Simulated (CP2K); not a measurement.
**C8H18O (di-sec-butyl ether): MNDOD**

Aim: the vertical ionisation energy of C8H18O (di-sec-butyl ether) at MNDOD, from 2 runs. 

Program for the calculation: CP2K 2026.2.

1 further run of the same task is left out (set aside as unsound or not needed).

**1. The molecule**

C8H18O: 27 atoms, total charge 0, spin state singlet. As SMILES, `CCC(C)OC(C)CC`. The coordinates come from a GFN2-xTB relaxation. This is one conformer, not always the lowest.

Some bond lengths: C1–C2 1.524 Å, C2–C3 1.531 Å, C3–C4 1.533 Å, C3–O5 1.417 Å, O5–C6 1.417 Å, C6–C7 1.533 Å, C6–C8 1.532 Å, C8–C9 1.523 Å, C1–H10 1.088 Å, C1–H11 1.087 Å, C1–H12 1.088 Å, C2–H13 1.091 Å, C2–H14 1.091 Å, C3–H15 1.102 Å, C4–H16 1.088 Å, C4–H17 1.087 Å. Some angles: C1–C2–C3 112.0°, C2–C3–C4 110.9°, C2–C3–O5 107.6°, C4–C3–O5 110.7°, C3–O5–C6 116.3°, O5–C6–C7 110.7°, O5–C6–C8 107.6°, C7–C6–C8 111.0°, C6–C8–C9 112.0°, C1–C2–H13 109.5°.

**2. Energy and gradient at MNDOD**

molecule.pdb

```
HETATM    1 C    MOL A   1       1.833   1.111  -2.124  1.00  0.00           C
HETATM    2 C    MOL A   1       1.682   1.603  -0.690  1.00  0.00           C
HETATM    3 C    MOL A   1       0.330   1.210  -0.088  1.00  0.00           C
HETATM    4 C    MOL A   1       0.111   1.900   1.263  1.00  0.00           C
HETATM    5 O    MOL A   1       0.320  -0.199   0.062  1.00  0.00           O
HETATM    6 C    MOL A   1      -0.945  -0.831  -0.034  1.00  0.00           C
HETATM    7 C    MOL A   1      -1.260  -1.192  -1.490  1.00  0.00           C
HETATM    8 C    MOL A   1      -0.904  -2.085   0.845  1.00  0.00           C
HETATM    9 C    MOL A   1      -0.811  -1.741   2.326  1.00  0.00           C
HETATM   10 H    MOL A   1       1.095   1.581  -2.771  1.00  0.00           H
HETATM   11 H    MOL A   1       1.692   0.034  -2.160  1.00  0.00           H
HETATM   12 H    MOL A   1       2.824   1.346  -2.506  1.00  0.00           H
HETATM   13 H    MOL A   1       2.465   1.164  -0.070  1.00  0.00           H
HETATM   14 H    MOL A   1       1.782   2.689  -0.656  1.00  0.00           H
HETATM   15 H    MOL A   1      -0.471   1.518  -0.779  1.00  0.00           H
HETATM   16 H    MOL A   1      -0.823   1.570   1.712  1.00  0.00           H
HETATM   17 H    MOL A   1       0.926   1.650   1.938  1.00  0.00           H
HETATM   18 H    MOL A   1       0.074   2.979   1.134  1.00  0.00           H
HETATM   19 H    MOL A   1      -1.729  -0.156   0.343  1.00  0.00           H
HETATM   20 H    MOL A   1      -2.250  -1.636  -1.563  1.00  0.00           H
HETATM   21 H    MOL A   1      -0.524  -1.902  -1.858  1.00  0.00           H
HETATM   22 H    MOL A   1      -1.228  -0.305  -2.118  1.00  0.00           H
HETATM   23 H    MOL A   1      -1.800  -2.678   0.655  1.00  0.00           H
HETATM   24 H    MOL A   1      -0.032  -2.671   0.551  1.00  0.00           H
HETATM   25 H    MOL A   1       0.060  -1.116   2.504  1.00  0.00           H
HETATM   26 H    MOL A   1      -1.698  -1.202   2.651  1.00  0.00           H
HETATM   27 H    MOL A   1      -0.720  -2.645   2.922  1.00  0.00           H
END
```

mol.inp

```
&GLOBAL
   PROJECT mol
   RUN_TYPE ENERGY_FORCE
   PRINT_LEVEL MEDIUM
&END GLOBAL
&FORCE_EVAL
   METHOD QUICKSTEP
   &DFT
      &QS
         METHOD MNDOD
         EPS_DEFAULT 1.0E-10
         &SE
            &COULOMB
               CUTOFF [angstrom] 50
               RC_RANGE [angstrom] 0
            &END COULOMB
            &EXCHANGE
               CUTOFF [angstrom] 50
               RC_RANGE [angstrom] 0
            &END EXCHANGE
         &END SE
      &END QS
      &POISSON
         PERIODIC NONE
         POISSON_SOLVER ANALYTIC
      &END POISSON
      ! self-consistent field
      &SCF
         SCF_GUESS ATOMIC
         EPS_SCF 1.0E-06
         MAX_SCF 100
         ADDED_MOS 4
         &DIAGONALIZATION
            ALGORITHM STANDARD
         &END DIAGONALIZATION
         &MIXING
            METHOD DIRECT_P_MIXING
            ALPHA 0.4
         &END MIXING
      &END SCF
      &PRINT
         &MOMENTS
            PERIODIC F
            REFERENCE COM
            MAX_MOMENT 1
         &END MOMENTS
         &MO ON
            ENERGIES T
            OCCUPATION_NUMBERS T
            NDIGITS 6
            &EACH
               QS_SCF 0
            &END EACH
            ADD_LAST NUMERIC
         &END MO
         &HIRSHFELD OFF
         &END HIRSHFELD
      &END PRINT
   &END DFT
   &SUBSYS
      ! box in angstrom
      &CELL
         ABC 21.1 21.7 21.7
         PERIODIC NONE
      &END CELL
      &TOPOLOGY
         COORD_FILE_NAME molecule.pdb
         COORD_FILE_FORMAT PDB
         CONN_FILE_FORMAT OFF
         &CENTER_COORDINATES
         &END CENTER_COORDINATES
      &END TOPOLOGY
   &END SUBSYS
   &PRINT
      &FORCES ON
      &END FORCES
   &END PRINT
&END FORCE_EVAL
```

Run with:

```bash
OMP_NUM_THREADS=1 cp2k.psmp -i mol.inp -o mol.out
```

The program printed:

```text
CP2K| version string:                                       CP2K version 2026.2
[...]
 GLOBAL| Method name                                                        CP2K
[...]
 GLOBAL| Run type                                                   ENERGY_FORCE
[...]
                             - Atoms:                                         27
[...]
                             - Spherical basis functions:                     54
[...]
 Number of electrons:                                                         56
[...]
     1 P_Mix/Diag. 0.40E+00    0.0     0.84483213       -40.8554863910 -4.09E+01
[...]
    15 DIIS/Diag.  0.15E-06    0.0     0.00000028       -58.8486613108 -1.92E-11
  *** SCF run converged in    15 steps ***
  Core-core repulsion energy [eV]:                           7056.11308234454646
  Core Hamiltonian energy [eV]:                             -2434.66288994043771
  Two-electron integral energy [eV]:                       -12445.60740955396432
  Electronic energy [eV]:                                   -8657.46659471741987
  Total energy [eV]:                                        -1601.35351237287318
  Atomic reference energy [eV]:                              1598.72138881177602
  Heat of formation [kcal/mol]:                               -60.69821608926284
[...]
 SE_DIPOLE| Moment [Debye]          1.00187888      -0.61837505       0.19474988
 SE_DIPOLE| Derivative [a.u.]       0.00000000       0.00000000       0.00000000
 ENERGY| Total FORCE_EVAL ( QS ) energy [hartree]            -58.848661310808325
 FORCES| Atomic forces [hartree/bohr]
 FORCES|   Atom     x               y               z               |f|
 FORCES|      1  2.82357879E-03  5.80308598E-03  8.50088656E-03   1.06730256E-02
 FORCES|      2  8.58305466E-05 -7.07750333E-03 -1.25177508E-02   1.43802818E-02
 FORCES|      3  5.07602233E-04 -1.69046750E-02  8.50102248E-03   1.89286312E-02
 FORCES|      4 -1.81781441E-04 -3.17711859E-03 -2.90772174E-03   4.31068124E-03
 FORCES|      5 -9.04349824E-03  5.41848522E-03 -1.78342141E-03   1.06923073E-02
 FORCES|      6  1.79635406E-02  5.50883627E-03 -4.97842149E-03   1.94376117E-02
 FORCES|      7  1.57282499E-03  2.04007700E-03  3.58135535E-03   4.41155287E-03
 FORCES|      8  2.55839724E-03  5.73892413E-03  1.23511471E-02   1.38575424E-02
 FORCES|      9 -1.33137555E-03 -6.11415356E-03 -8.78857318E-03   1.07886261E-02
 FORCES|     10 -1.00286597E-02  7.19488663E-03 -1.28285915E-02   1.78020552E-02
 FORCES|     11  1.49985755E-03 -1.75263227E-02 -6.86956691E-03   1.88841868E-02
 FORCES|     12  1.53793543E-02  3.47205381E-03 -6.85698992E-03   1.71929639E-02
 FORCES|     13  1.85240498E-02 -2.76262003E-03  8.20746897E-03   2.04483504E-02
[...]
```

Wall time 0.48 s (1 thread of Arm Neoverse N1, shared host); peak memory 0.14 GiB.

**3. The doublet cation**

molecule.pdb is that of step 2.

mol.inp

```
&GLOBAL
   PROJECT_NAME mol
   RUN_TYPE ENERGY_FORCE
   PRINT_LEVEL MEDIUM
&END GLOBAL

&FORCE_EVAL
   METHOD Quickstep
   &DFT
      CHARGE 1
      MULTIPLICITY 2
      UKS T
      &QS
         METHOD MNDOD
         EPS_DEFAULT 1.0E-10
         &SE
            &COULOMB
               CUTOFF [angstrom] 50
               RC_RANGE [angstrom] 0
            &END COULOMB
            &EXCHANGE
               CUTOFF [angstrom] 50
               RC_RANGE [angstrom] 0
            &END EXCHANGE
         &END SE
      &END QS
      &POISSON
         PERIODIC NONE
         POISSON_SOLVER ANALYTIC
      &END POISSON
      &SCF
         SCF_GUESS ATOMIC
         EPS_SCF 1.0E-06
         MAX_SCF 50
         &OT ON
            MINIMIZER DIIS
            PRECONDITIONER FULL_SINGLE_INVERSE
         &END OT
         &OUTER_SCF
            EPS_SCF 1.0E-06
            MAX_SCF 8
         &END OUTER_SCF
      &END SCF
      &PRINT
         &MOMENTS
            PERIODIC F
            REFERENCE COM
            MAX_MOMENT 1
         &END MOMENTS
         &MO_CUBES
            NLUMO 5
            NHOMO -1
            WRITE_CUBE F
         &END MO_CUBES
         &HIRSHFELD OFF
         &END HIRSHFELD
      &END PRINT
   &END DFT
   &SUBSYS
      &CELL
         ABC [angstrom] 21.1 21.7 21.7
         PERIODIC NONE
      &END CELL
      &TOPOLOGY
         COORD_FILE_NAME molecule.pdb
         COORD_FILE_FORMAT PDB
         CONN_FILE_FORMAT OFF
         &CENTER_COORDINATES
         &END CENTER_COORDINATES
      &END TOPOLOGY
   &END SUBSYS
   &PRINT
      &FORCES ON
      &END FORCES
   &END PRINT
&END FORCE_EVAL
```

Run with:

```bash
OMP_NUM_THREADS=1 cp2k.psmp -i mol.inp -o mol.out
```

The program printed, shortened:

```text
CP2K| version string:                                       CP2K version 2026.2
[...]
 GLOBAL| Method name                                                        CP2K
[...]
 GLOBAL| Run type                                                   ENERGY_FORCE
[...]
                             - Atoms:                                         27
[...]
                             - Spherical basis functions:                     54
[...]
 Number of electrons:                                                         28
[...]
     1 OT DIIS     0.80E-01    0.0     0.10448510       -42.9565064937 -4.30E+01
[...]
    31 OT DIIS     0.80E-01    0.0     0.00000100       -58.4873596130 -8.53E-10
  *** SCF run converged in    31 steps ***
  Core-core repulsion energy [eV]:                           7056.11308234454646
  Core Hamiltonian energy [eV]:                             -2398.44884957224485
  Two-electron integral energy [eV]:                       -12498.37245191466354
  Electronic energy [eV]:                                   -8647.63507552957708
  Total energy [eV]:                                        -1591.52199318503040
  Atomic reference energy [eV]:                              1598.72138881177602
  Heat of formation [kcal/mol]:                               166.02202036522070
[...]
 SE_DIPOLE| Moment [Debye]          1.51917956      -0.93750542       0.29856740
 SE_DIPOLE| Derivative [a.u.]       0.00000000       0.00000000       0.00000000
 *** WARNING in qs_scf_post_se.F:140 :: Printing of MO cube files not ***
 *** implemented for Semi-Empirical method.                           ***
 ENERGY| Total FORCE_EVAL ( QS ) energy [hartree]            -58.487359613367488
[...]
```

Wall time 2.8 s (1 thread of Arm Neoverse N1, shared host); peak memory 0.14 GiB.

**4. Summary of results**

Level: MNDOD.

```
                                                 quantity           value
                             singlet C8H18O: total energy    -58.84866 Eh
                            singlet C8H18O: dipole moment          1.19 D
                              singlet C8H18O: HOMO energy       -10.73 eV
                              singlet C8H18O: LUMO energy         3.05 eV
                            singlet C8H18O: HOMO–LUMO gap        13.77 eV
singlet C8H18O: heat of formation at this unrelaxed shape  -60.7 kcal/mol
                 singlet C8H18O: largest force on an atom      1.051 eV/Å
                             doublet cation: total energy    -58.48736 Eh
doublet cation: heat of formation at this unrelaxed shape  166.0 kcal/mol
                 doublet cation: largest force on an atom      1.165 eV/Å
       vertical ionisation energy (to the doublet cation)        9.832 eV
```

Removing an electron at fixed nuclei costs 9.83 eV (227 kcal/mol). The largest force (singlet C8H18O) is 1.05 eV/Å: the shape isn't a stationary point for this species at this level.
